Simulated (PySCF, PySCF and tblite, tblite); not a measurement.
# C5H7N3O: conformers and averaged spectra

Aim: find the conformers of C5H7N3O (`[H]/N=C\c1nc(CC)no1`), weigh them, and average their properties.

Computed with tblite 0.8.0 (tight binding) and PySCF 2.14.0 (DFT, with response routines of our own); each step states its level. Atoms count from 0 throughout.

## 1. The molecule as given

16 atoms, charge 0, multiplicity 1; geometry from: MMFF94s geometry.

Bonds of the start (Å): C0–C1 1.50, C0–H10 1.09, C0–H11 1.10, C0–H9 1.10, C1–C2 1.49, C1–H12 1.11, C1–H13 1.10, C2–N3 1.34, C2–N8 1.37, C5–C6 1.44, C5–N8 1.31, C6–H14 1.11, C6–N7 1.29, N3–O4 1.39, N7–H15 1.04, O4–C5 1.37.

## 2. GFN2-xTB relaxation, conformer 1

Job settings and geometry (Å):

```
{"job": {"xc": "GFN2-xTB", "basis": "xTB", "kind": "relax"}, "charge": 0, "multiplicity": 1}
C     -2.415300    -0.263100    -0.853000
C     -1.605300    -0.934300     0.220900
C     -0.383500    -0.160400     0.593000
N     -0.379800     0.735500     1.588100
O      0.928300     1.217700     1.579300
C      1.553600     0.573900     0.548100
C      2.932800     0.870400     0.264500
N      3.601200     0.297800    -0.683500
N      0.798700    -0.287300    -0.087800
H     -2.774800     0.725100    -0.521100
H     -1.840600    -0.125100    -1.768900
H     -3.305800    -0.868800    -1.096000
H     -2.229300    -1.091600     1.129100
H     -1.291900    -1.933900    -0.119300
H      3.438600     1.624200     0.898400
H      2.965600    -0.371000    -1.155800
```

The run is started by

```
$ OMP_NUM_THREADS=1 python ens_run.py task.json out
```

One launch serves the whole session.

What it wrote:

```text
step      E/eV     max force
  0    -735.86363    2.497
  1    -736.04676    1.944
  2    -736.07379    0.853
  3    -736.08285    0.229
  4    -736.08557    0.220
  5    -736.09035    0.245
  6    -736.09372    0.187
  7    -736.09547    0.096
  8    -736.09639    0.078
  9    -736.09696    0.070
 10    -736.09746    0.070
 11    -736.09796    0.073
 12    -736.09850    0.069
 13    -736.09904    0.072
 14    -736.09955    0.073
 15    -736.09999    0.054
 16    -736.10037    0.057
 17    -736.10071    0.049
 18    -736.10103    0.058
 19    -736.10130    0.046
 20    -736.10151    0.039
 21    -736.10151    0.039
 22    -736.10160    0.029
 23    -736.10176    0.035
 24    -736.10181    0.027
 25    -736.10190    0.049
 26    -736.10208    0.066
 27    -736.10218    0.041
 28    -736.10228    0.028
 29    -736.10237    0.037
 30    -736.10246    0.047
 31    -736.10253    0.033
 32    -736.10259    0.020
 33    -736.10265    0.037
 34    -736.10272    0.051
 35    -736.10279    0.039
 36    -736.10283    0.018
 37    -736.10286    0.019
 38    -736.10290    0.037
 39    -736.10295    0.044
 40    -736.10301    0.031
 41    -736.10305    0.019
 42    -736.10309    0.028
 43    -736.10314    0.039
 44    -736.10318    0.031
 45    -736.10320    0.010
 46    -736.10322    0.009
 47    -736.10323    0.017
 48    -736.10324    0.019
 49    -736.10325    0.012
 50    -736.10327    0.011
 51    -736.10328    0.015
 52    -736.10329    0.019
 53    -736.10331    0.015
 54    -736.10333    0.010
 55    -736.10335    0.015
 56    -736.10337    0.026
 57    -736.10341    0.029
 58    -736.10345    0.020
 59    -736.10350    0.020
 60    -736.10356    0.034
 61    -736.10363    0.039
 62    -736.10369    0.030
 63    -736.10372    0.013
 64    -736.10374    0.017
 65    -736.10376    0.020
 66    -736.10378    0.014
 67    -736.10379    0.013
 68    -736.10382    0.017
 69    -736.10385    0.030
 70    -736.10389    0.031
 71    -736.10392    0.019
 72    -736.10394    0.012
 73    -736.10396    0.017
 74    -736.10399    0.024
 75    -736.10401    0.019
 76    -736.10402    0.012
 77    -736.10404    0.013
 78    -736.10406    0.019
 79    -736.10408    0.020
 80    -736.10410    0.015
 81    -736.10413    0.017
 82    -736.10417    0.027
 83    -736.10423    0.032
 84    -736.10429    0.028
 85    -736.10436    0.022
 86    -736.10444    0.030
 87    -736.10459    0.059
 88    -736.10483    0.092
 89    -736.10515    0.111
 90    -736.10525    0.103
 91    -736.10564    0.047
 92    -736.10584    0.036
 93    -736.10604    0.022
 94    -736.10615    0.031
 95    -736.10621    0.017
 96    -736.10629    0.014
 97    -736.10633    0.025
 98    -736.10638    0.033
 99    -736.10642    0.036
100    -736.10646    0.014
101    -736.10647    0.013
102    -736.10648    0.011
103    -736.10649    0.007
104    -736.10649    0.005
105    -736.10650    0.005
106    -736.10650    0.007
107    -736.10651    0.007
108    -736.10651    0.006
109    -736.10652    0.006
110    -736.10652    0.006
111    -736.10653    0.008
112    -736.10654    0.009
113    -736.10655    0.011
114    -736.10656    0.012
115    -736.10658    0.009
116    -736.10660    0.009
117    -736.10661    0.008
118    -736.10662    0.008
119    -736.10663    0.007
120    -736.10664    0.006
121    -736.10664    0.004
122    -736.10664    0.003
```

Gain 0.243 eV; displacement 0.22 Å root mean square.

**GFN2-xTB relaxation, conformer 2**

Job settings and geometry (Å):

```
{"job": {"xc": "GFN2-xTB", "basis": "xTB", "kind": "relax"}, "charge": 0, "multiplicity": 1}
C     -2.587500    -0.325500    -0.895400
C     -1.847600    -0.010900     0.379900
C     -0.366900    -0.168800     0.232400
N      0.266800    -1.298800     0.501700
O      1.598100    -1.002900     0.223500
C      1.605500     0.293400    -0.213900
C      2.848600     0.911300    -0.597300
N      4.007100     0.319100    -0.562400
N      0.427200     0.852800    -0.221600
H     -2.289000     0.344200    -1.700600
H     -2.419600    -1.354300    -1.223300
H     -3.676500    -0.199200    -0.741700
H     -2.073200     1.011600     0.714300
H     -2.196800    -0.676300     1.185700
H      2.800400     1.965000    -0.929700
H      3.895600    -0.651900    -0.221500
```

What it wrote:

```text
step      E/eV     max force
  0    -735.86645    2.643
  1    -736.00469    2.274
  2    -736.04183    0.641
  3    -736.04896    0.192
  4    -736.05358    0.206
  5    -736.05875    0.260
  6    -736.06124    0.149
  7    -736.06272    0.123
  8    -736.06375    0.089
  9    -736.06454    0.084
 10    -736.06513    0.069
 11    -736.06568    0.071
 12    -736.06631    0.087
 13    -736.06702    0.091
 14    -736.06761    0.071
 15    -736.06795    0.038
 16    -736.06795    0.038
 17    -736.06807    0.032
 18    -736.06830    0.050
 19    -736.06837    0.046
 20    -736.06847    0.052
 21    -736.06866    0.034
 22    -736.06873    0.025
 23    -736.06884    0.025
 24    -736.06892    0.032
 25    -736.06903    0.026
 26    -736.06913    0.031
 27    -736.06926    0.040
 28    -736.06939    0.042
 29    -736.06954    0.036
 30    -736.06968    0.039
 31    -736.06978    0.031
 32    -736.06985    0.021
 33    -736.06992    0.021
 34    -736.06997    0.019
 35    -736.07001    0.013
 36    -736.07003    0.010
 37    -736.07004    0.011
 38    -736.07006    0.012
 39    -736.07008    0.012
 40    -736.07010    0.012
 41    -736.07012    0.012
 42    -736.07015    0.014
 43    -736.07019    0.019
 44    -736.07025    0.018
 45    -736.07030    0.020
 46    -736.07037    0.022
 47    -736.07045    0.023
 48    -736.07056    0.029
 49    -736.07068    0.029
 50    -736.07078    0.028
 51    -736.07088    0.029
 52    -736.07097    0.028
 53    -736.07104    0.019
 54    -736.07108    0.012
 55    -736.07110    0.011
 56    -736.07112    0.013
 57    -736.07114    0.015
 58    -736.07117    0.013
 59    -736.07120    0.014
 60    -736.07122    0.016
 61    -736.07125    0.021
 62    -736.07129    0.022
 63    -736.07136    0.032
 64    -736.07145    0.042
 65    -736.07157    0.040
 66    -736.07166    0.023
 67    -736.07171    0.013
 68    -736.07173    0.011
 69    -736.07176    0.011
 70    -736.07179    0.013
 71    -736.07183    0.018
 72    -736.07188    0.018
 73    -736.07194    0.019
 74    -736.07200    0.023
 75    -736.07207    0.021
 76    -736.07212    0.014
 77    -736.07214    0.012
 78    -736.07216    0.012
 79    -736.07218    0.013
 80    -736.07221    0.016
 81    -736.07223    0.013
 82    -736.07226    0.011
 83    -736.07229    0.015
 84    -736.07235    0.020
 85    -736.07242    0.029
 86    -736.07252    0.033
 87    -736.07265    0.031
 88    -736.07277    0.031
 89    -736.07288    0.029
 90    -736.07295    0.044
 91    -736.07307    0.032
 92    -736.07317    0.028
 93    -736.07328    0.022
 94    -736.07335    0.029
 95    -736.07344    0.028
 96    -736.07352    0.021
 97    -736.07359    0.019
 98    -736.07363    0.011
 99    -736.07365    0.014
100    -736.07366    0.016
101    -736.07369    0.015
102    -736.07372    0.013
103    -736.07377    0.015
104    -736.07380    0.016
105    -736.07385    0.013
106    -736.07388    0.009
107    -736.07389    0.010
108    -736.07390    0.008
109    -736.07392    0.010
110    -736.07394    0.011
111    -736.07396    0.010
112    -736.07397    0.010
113    -736.07399    0.012
114    -736.07401    0.014
115    -736.07407    0.020
116    -736.07416    0.021
117    -736.07425    0.022
118    -736.07432    0.017
119    -736.07435    0.019
120    -736.07438    0.016
121    -736.07442    0.013
122    -736.07444    0.010
123    -736.07446    0.009
124    -736.07446    0.008
125    -736.07447    0.006
126    -736.07448    0.005
127    -736.07448    0.005
128    -736.07448    0.004
129    -736.07449    0.003
```

Gain 0.208 eV; displacement 0.22 Å root mean square.

## 3. Shieldings, conformer 1: KT2/pcSseg-1 in methanol

Job settings and geometry (Å):

```
{"job": {"xc": "KT2", "basis": "pcSseg-1", "solvent": "methanol", "kind": "nmr", "pop": true}, "charge": 0, "multiplicity": 1}
C     -2.300395    -0.293696    -0.933479
C     -1.684938    -0.901926     0.327376
C     -0.438833    -0.189530     0.688841
N     -0.297496     0.546368     1.759627
O      0.966802     1.028861     1.706718
C      1.516393     0.544137     0.584181
C      2.889804     0.869848     0.214413
N      3.486767     0.462193    -0.811318
N      0.686321    -0.213513    -0.077311
H     -2.570454     0.745507    -0.760589
H     -1.590018    -0.337764    -1.755342
H     -3.195259    -0.843684    -1.211763
H     -2.377103    -0.833699     1.166482
H     -1.441630    -1.950158     0.143005
H      3.415926     1.522567     0.903421
H      2.926516    -0.146568    -1.408238
```

What it wrote:

```text
coarse grid: 14048 points
cycle   1  E = -441.2203636588  dE =  1.450e+00  |g| = 6.837e-01  |ddm| = 3.845e+00
cycle   2  E = -440.9886246796  dE =  2.317e-01  |g| = 1.229e+00  |ddm| = 1.566e+00
cycle   3  E = -441.3118435457  dE = -3.232e-01  |g| = 2.125e-01  |ddm| = 1.066e+00
cycle   4  E = -441.3213344338  dE = -9.491e-03  |g| = 8.296e-02  |ddm| = 2.186e-01
cycle   5  E = -441.3227859351  dE = -1.452e-03  |g| = 2.746e-02  |ddm| = 7.793e-02
cycle   6  E = -441.3229369977  dE = -1.511e-04  |g| = 8.715e-03  |ddm| = 2.567e-02
cycle   7  E = -441.3229534629  dE = -1.647e-05  |g| = 2.724e-03  |ddm| = 8.453e-03
cycle   8  E = -441.3229547675  dE = -1.305e-06  |g| = 1.336e-03  |ddm| = 2.802e-03
final grid: 137832 points
cycle   9  E = -441.3302673437  dE = -3.811e-04  |g| = 1.350e-02  |ddm| = 6.777e-02
cycle  10  E = -441.3302523651  dE =  1.498e-05  |g| = 1.529e-02  |ddm| = 2.811e-02
cycle  11  E = -441.3303050429  dE = -5.268e-05  |g| = 5.267e-03  |ddm| = 1.619e-02
cycle  12  E = -441.3303108241  dE = -5.781e-06  |g| = 1.080e-03  |ddm| = 4.452e-03
cycle  13  E = -441.3303110411  dE = -2.170e-07  |g| = 4.375e-04  |ddm| = 1.029e-03
cycle  14  E = -441.3303110828  dE = -4.175e-08  |g| = 1.258e-04  |ddm| = 4.076e-04
cycle  15  E = -441.3303110856  dE = -2.776e-09  |g| = 6.290e-05  |ddm| = 1.349e-04
cycle  16  E = -441.3303110865  dE = -9.093e-10  |g| = 1.421e-05  |ddm| = 5.799e-05
converged SCF energy = -441.3303110865

GIAO shielding tensors (ppm)
atom      isotropic    diamagn.    paramagn.     s11        s22        s33       span
  0 C      168.766     248.317     -79.551    158.669    162.160    185.469     26.800
  1 C      161.589     248.599     -87.010    147.658    165.662    171.448     23.790
  2 C       17.510     258.009    -240.498    -53.973     11.431     95.073    149.046
  3 N      -94.650     327.562    -422.213   -262.263    -75.035     53.347    315.609
  4 O      -65.680     406.256    -471.936   -195.051   -101.649     99.660    294.710
  5 C       18.227     263.774    -245.547    -39.986     20.946     73.722    113.708
  6 C       39.230     248.348    -209.118    -51.575     44.351    124.915    176.490
  7 N      -73.671     327.233    -400.904   -378.946    -97.365    255.299    634.245
  8 N        5.459     333.755    -328.296   -148.034    -55.729    220.140    368.174
  9 H       30.435      30.254       0.181     26.462     28.818     36.023      9.561
 10 H       30.004      31.508      -1.504     25.128     29.497     35.386     10.258
 11 H       29.996      27.210       2.786     25.932     26.937     37.117     11.185
 12 H       28.430      28.822      -0.392     23.830     27.447     34.014     10.185
 13 H       28.514      29.806      -1.291     24.858     26.550     34.135      9.278
 14 H       23.152      25.361      -2.208     20.063     23.358     26.036      5.974
 15 H       19.526      37.828     -18.302     11.187     21.686     25.705     14.518
```

It took 28 s on 1 thread of Arm Neoverse V2, shared host; peak memory 0.73 GiB.

Key values: HOMO -6.90 eV, LUMO -3.08 eV; dipole 2.29 D.

The fields below are evaluated on a grid from the run's orbitals.

Frontier orbitals at KT2/pcSseg-1, with the share of their density that lies nearest to each atom:

```
orbital  energy (eV)                                                  lies on
   HOMO        -6.90                                 N7 61 %; H15 9 %; N3 7 %
   LUMO        -3.08  N7 25 %; C5, C6 about 17 % each; N3, N8 about 11 % each
```

ELF in a plane through or near 8 of the atoms.

Ten even steps from '0' (0.00) to '9' (1.00):
```
0000000000000000000000000000
0000000000000000000000000000
0000000000000243000000000000
0000000002311798300000000000
0000000026852899300000000000
0000000038975478102640000000
0000374016627235007970000000
0003999103873786127850000000
0003999665241434645310000000
0000599188456765567521100000
0000025557486752277569850000
0001247852158740162199981000
0007896650038720899699980000
0007998774005400999659940000
0005887676001000999403200000
0001452254000000797200000000
0000000000000000010000000000
0000000000000000000000000000
0000000000000000000000000000
0000000000000000000000000000
```
The map spans 12.7 Å across and 8.9 Å up, centred on the molecule. Atoms in the plane (x, y in Å): C0 (2.4, -0.7), N3 (0.0, 1.8), O4 (-1.4, 1.7), C5 (-1.7, 0.4), C6 (-3.0, -0.1), H10 (1.8, -1.6), H11 (3.4, -0.9), H14 (-3.8, 0.6).

On the surface of density 0.002 e/bohr³ the electrostatic potential runs from -1.63 V near N7 to 1.25 V near H15.

## 4. Single-point energy, conformer 1: B3LYP/def2-SVP in methanol

The job, as its differences from that of step 3:

```diff
@@ -1,2 +1,2 @@
-{"job": {"xc": "KT2", "basis": "pcSseg-1", "solvent": "methanol", "kind": "nmr", "pop": true}, "charge": 0, "multiplicity": 1}
+{"job": {"xc": "B3LYP", "basis": "def2-SVP", "solvent": "methanol", "kind": "sp"}, "charge": 0, "multiplicity": 1}
 C     -2.300395    -0.293696    -0.933479
```

What it wrote:

```text
coarse grid: 14048 points
cycle   1  E = -433.6912331683  dE =  1.549e+00  |g| = 6.288e-01  |ddm| = 4.584e+00
cycle   2  E = -433.5749316372  dE =  1.163e-01  |g| = 9.701e-01  |ddm| = 1.398e+00
cycle   3  E = -433.7745252193  dE = -1.996e-01  |g| = 1.302e-01  |ddm| = 8.477e-01
cycle   4  E = -433.7777823262  dE = -3.257e-03  |g| = 5.637e-02  |ddm| = 1.461e-01
cycle   5  E = -433.7784679106  dE = -6.856e-04  |g| = 1.468e-02  |ddm| = 5.309e-02
cycle   6  E = -433.7785050515  dE = -3.714e-05  |g| = 5.841e-03  |ddm| = 1.560e-02
cycle   7  E = -433.7785125021  dE = -7.451e-06  |g| = 7.029e-04  |ddm| = 5.122e-03
final grid: 137832 points
cycle   8  E = -433.8535258567  dE = -3.855e-05  |g| = 6.137e-03  |ddm| = 2.915e-02
cycle   9  E = -433.8535166068  dE =  9.250e-06  |g| = 9.176e-03  |ddm| = 1.221e-02
cycle  10  E = -433.8535340865  dE = -1.748e-05  |g| = 1.674e-03  |ddm| = 7.633e-03
cycle  11  E = -433.8535346767  dE = -5.901e-07  |g| = 2.271e-04  |ddm| = 1.433e-03
cycle  12  E = -433.8535346860  dE = -9.347e-09  |g| = 1.118e-04  |ddm| = 2.899e-04
cycle  13  E = -433.8535346883  dE = -2.298e-09  |g| = 4.958e-05  |ddm| = 1.279e-04
cycle  14  E = -433.8535346889  dE = -5.668e-10  |g| = 7.579e-06  |ddm| = 4.856e-05
converged SCF energy = -433.8535346889
```

It took 11 s on 1 thread of Arm Neoverse V2, shared host; peak memory 0.65 GiB.

In short: HOMO -7.83 eV, LUMO -2.22 eV; dipole 2.09 D.

(Part 1 of 3 ends here.)
